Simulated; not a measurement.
What each level of theory costs: C14H8O2, SMILES O=C1c2ccccc2C(=O)c2ccccc12, on 1 × H100

Program: an electronic-structure code. No other job shared the machine, and each run was timed once from launch to exit. Hardware: a node with eight NVIDIA H100 80GB cards and 96 AMD EPYC 7R13 cores; a node with four NVIDIA GB200 cards and 144 Grace (Neoverse V2) cores. Times and memory are rounded to two significant figures, and ratios are formed from the unrounded values. A row is a single run, so small differences between rows aren't established. System services beside the runs took up to 5 cores (rounded up). Runs with a thread on every core shared the cores with them. Precision is the program's default, which works at lower precision where that pays. Card memory is the largest of readings taken every 0.4 s, so short peaks can be missed, and it isn't given for runs under about 3 s. It shows what a run took, which needn't be the least that it can run in: the program holds more work at once where threads and free memory allow. The program fits or factors the two-electron integrals of a Gaussian basis by default.

The first rung is HF.

Commands are shown without the flags for output files and display.

```
atoms           : 24
electrons       : 108
basis           : cc-pvtz
basis functions : 592
```

Input:

```yaml
crystal:
  periodic: [false, false, false]
  atoms:
    - { symbol: O, position_ang: [0.0500, 2.6500, -0.3500] }
    - { symbol: C, position_ang: [0.0300, 1.4300, -0.1800] }
    - { symbol: C, position_ang: [1.2800, 0.6700, -0.0300] }
    # ... 20 more atoms, left out here ...
    - { symbol: H, position_ang: [-2.4500, 2.4900, -0.4200] }
basis:
  gaussian: { orbitals: cc-pvtz }
hamiltonian: { xc: hf }
```

Command for every rung:

```bash
dft run input.yaml --backend cuda --devices 1
```

Lines that stand in the other rungs' inputs in place of, or beside, those above:

```yaml
# PBE
hamiltonian: { xc: pbe }
# r2SCAN
hamiltonian: { xc: r2scan }
# PBE0
hamiltonian: { xc: pbe0 }
# wB97M-V
hamiltonian: { xc: { name: wB97M-V } }
# MP2
correlation: { method: mp2 }
# (no hamiltonian line)
# RPA on PBE0
hamiltonian: { xc: pbe0 }
correlation: { method: rpa }
# CCSD(T)
correlation: { method: ccsd_t }
# (no hamiltonian line)
```

```
      level  wall time  stage clocks  of them integrals and mean field  outside them  SCF iterations  threads  host memory (GiB)  fullest card (GiB)               from the log
         HF      2.7 s         1.6 s                                           1.2 s              15       96                1.2                                               
        PBE      2.8 s         1.8 s                                           1.0 s              24       96                1.2                                               
       PBE0      3.1 s         1.9 s                                           1.3 s              20       96                1.2                 8.6                           
     r2SCAN      3.2 s         2.0 s                                           1.2 s              24       96                1.2                 8.3                           
        MP2      3.8 s         2.7 s                             2.5 s         1.2 s              25       96                1.2                 8.1  restricted state unstable
    wB97M-V      4.1 s         2.9 s                                           1.1 s              20       96                1.4                  11                           
RPA on PBE0      4.8 s         3.6 s                             3.1 s         1.2 s              24       96                3.7                  11
```

The stage clocks are the program's own, summed: integrals and mean field (with any wait for a card to open) and correlated steps. Outside them lie the rest of start-up, exit and work without a clock of its own.

SCF iterations count the mean-field evaluations that the program logged over all starts and steps, those after a first convergence included. Functionals ending in -V hold the non-local VV10 term, a sum over pairs of grid points whose cost follows the grid and not the basis. Correlated methods freeze the cores.

«restricted state unstable»: the stability test found that unrestricted orbitals would lower the mean field; the run kept the restricted one. A row without this remark may not have been tested.

The correlated rungs form their own integrals and mean field, which can cost more than the first rung's, so the added time isn't the cost of correlation alone.

The first rung takes only 2.7 s, 1.6 s of it on the stage clocks, in a single run. That is too short to divide by, since fixed costs and noise weigh heavily on it, so no ratios to it are given. The cost of one level against another in a larger system can differ much from what these times suggest.

The same inputs on other machines (1 × GB200: dft run input.yaml --backend cuda --devices 1). Wall time, with the stage clocks in brackets, then large parts of it, card memory and remarks from the log (those on the input that the first machine's log also gives are left out):

```
      level                                                                                       1 × GB200
    CCSD(T)  42 s (40 s; mean field 3.2 s; CCSD cycles 7.0 s; (T) 25 s; 180 GiB; restricted state unstable)
         HF                                                                                   2.3 s (1.7 s)
        MP2                             3.5 s (2.8 s; mean field 2.7 s; 8.3 GiB; restricted state unstable)
        PBE                                                                          3.4 s (2.7 s; 8.7 GiB)
       PBE0                                                                          3.1 s (2.5 s; 9.1 GiB)
RPA on PBE0                                                         4.7 s (4.0 s; mean field 3.7 s; 11 GiB)
     r2SCAN                                                                          3.5 s (2.8 s; 8.7 GiB)
    wB97M-V                                                                           4.4 s (3.8 s; 11 GiB)
```

On some of these machines the first rung is short, so ratios to it would be rough, and on cards its stage clocks hold the wait for the card to open.

Question: How long does CCSD(T) take on 1 × H100?

Answer: 93 s, against 2.7 s for the first rung, in 34 SCF iterations against 15; peak host memory 5.9 GiB, 77 GiB on the fullest card. Of the wall time 91 s is on the stage clocks and 2.6 s outside. On the stage clocks alone it is 91 s against 1.6 s. Integrals and mean field take 3.0 s, the correlated steps 88 s, of them CCSD cycles 35 s and (T) 49 s. Its log tells: restricted state unstable.
